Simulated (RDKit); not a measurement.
# CH4OSSi (SMILES O=C[SiH2]S) at MMFF94

We compute a geometry optimisation of CH4OSSi. 

The results are computed with RDKit 2026.09.1.

## (1) Starting point

CH4OSSi: 8 atoms, total charge 0, spin state singlet. As SMILES, `O=C[SiH2]S`. The coordinates come from a GFN2-xTB relaxation. This is one conformer, not always the lowest. The run starts from this shape.

Bond lengths: O1–C2 1.204 Å, C2–Si3 1.924 Å, Si3–S4 2.144 Å, C2–H5 1.109 Å, Si3–H6 1.453 Å, Si3–H7 1.456 Å, S4–H8 1.326 Å. Angles: O1–C2–Si3 122.0°, C2–Si3–S4 105.3°, O1–C2–H5 119.3°, Si3–C2–H5 118.7°, C2–Si3–H6 110.2°, C2–Si3–H7 109.0°, S4–Si3–H6 106.5°, S4–Si3–H7 110.1°, Si3–S4–H8 96.1°, H6–Si3–H7 115.3°.

## (2) A structure relaxation at MMFF94

Contents of mol.sdf:

```

     RDKit          3D

  8  7  0  0  0  0  0  0  0  0999 V2000
   -0.6773   -0.1666   -1.8877 O   0  0  0  0  0  0  0  0  0  0  0  0
   -0.4607    0.6258   -1.0069 C   0  0  0  0  0  0  0  0  0  0  0  0
    0.6561    0.1954    0.4990 Si  0  0  0  0  0  4  0  0  0  0  0  0
   -0.3898   -1.3500    1.5539 S   0  0  0  0  0  0  0  0  0  0  0  0
   -0.9317    1.6292   -1.0509 H   0  0  0  0  0  0  0  0  0  0  0  0
    0.7382    1.3291    1.4033 H   0  0  0  0  0  0  0  0  0  0  0  0
    1.9339   -0.3061    0.0129 H   0  0  0  0  0  0  0  0  0  0  0  0
   -0.8687   -1.9567    0.4764 H   0  0  0  0  0  0  0  0  0  0  0  0
  2  1  2  0
  3  2  1  0
  4  3  1  0
  5  2  1  0
  6  3  1  0
  7  3  1  0
  8  4  1  0
M  END
$$$$
```

Contents of run.py:

```python
# MMFF94 minimise with RDKit
import json
import numpy as np
from rdkit import Chem
from rdkit.Chem import AllChem

m = Chem.MolFromMolFile("mol.sdf", removeHs=False)
symbols = [a.GetSymbol() for a in m.GetAtoms()]
start = m.GetConformer().GetPositions().copy()

props = AllChem.MMFFGetMoleculeProperties(m, mmffVariant="MMFF94")
ff = AllChem.MMFFGetMoleculeForceField(m, props)
e0 = ff.CalcEnergy()
print(f"start   E = {e0:.5f} kcal/mol")
path, flag, n = [], 1, 0
while flag and n < 2000:
    flag = ff.Minimize(maxIts=50, forceTol=0.0001)
    n += 50
    path.append((n, ff.CalcEnergy(), m.GetConformer().GetPositions().tolist()))
    print(f"{n:5d}   E = {path[-1][1]:.5f} kcal/mol")
print("converged" if flag == 0 else "iteration limit reached")
final = m.GetConformer().GetPositions()
for a, p in zip(symbols, final):
    print(f"{a:<2} {p[0]:11.5f} {p[1]:11.5f} {p[2]:11.5f}")
print(f"energy gained {e0 - path[-1][1]:.4f} kcal/mol")
json.dump(dict(symbols=symbols, start=start.tolist(), start_energy=e0, energy=path[-1][1], final=final.tolist(), path=path, success=flag == 0), open("results.json", "w"))
```

The run is started by

```console
$ python run.py
```

The log of the run:

```text
start   E = 24.04418 kcal/mol
   50   E = 21.09325 kcal/mol
converged
O     -0.73005    -0.08517    -1.90901
C     -0.49157     0.70975    -1.00970
Si     0.56164     0.17398     0.43671
S     -0.46377    -1.33342     1.57927
H     -0.86628     1.74423    -0.99562
H      0.83529     1.31821     1.34737
H      1.87219    -0.38821     0.01353
H     -0.71745    -2.13928     0.53745
energy gained 2.9509 kcal/mol
```

Wall time 0.2 s (1 thread of Arm Neoverse V1, shared host).

After the run. Bond lengths: O1–C2 1.224 Å, C2–Si3 1.868 Å, Si3–S4 2.152 Å, C2–H5 1.100 Å, Si3–H6 1.488 Å, Si3–H7 1.488 Å, S4–H8 1.341 Å. Angles: O1–C2–Si3 119.5°, C2–Si3–S4 110.1°, O1–C2–H5 123.6°, Si3–C2–H5 116.9°, C2–Si3–H6 110.9°, C2–Si3–H7 112.6°, S4–Si3–H6 107.5°, S4–Si3–H7 107.8°, Si3–S4–H8 95.7°, H6–Si3–H7 107.6°.

## (3) Outcome

Level: MMFF94.

| quantity | value |
| --- | --- |
| steric energy (arbitrary zero) | 0.03361 Eh |

In words: At the final geometry: Bond lengths: O1–C2 1.224 Å, C2–Si3 1.868 Å, Si3–S4 2.152 Å, C2–H5 1.100 Å, Si3–H6 1.488 Å, Si3–H7 1.488 Å, S4–H8 1.341 Å. Angles: O1–C2–Si3 119.5°, C2–Si3–S4 110.1°, O1–C2–H5 123.6°, Si3–C2–H5 116.9°, C2–Si3–H6 110.9°, C2–Si3–H7 112.6°, S4–Si3–H6 107.5°, S4–Si3–H7 107.8°, Si3–S4–H8 95.7°, H6–Si3–H7 107.6°.
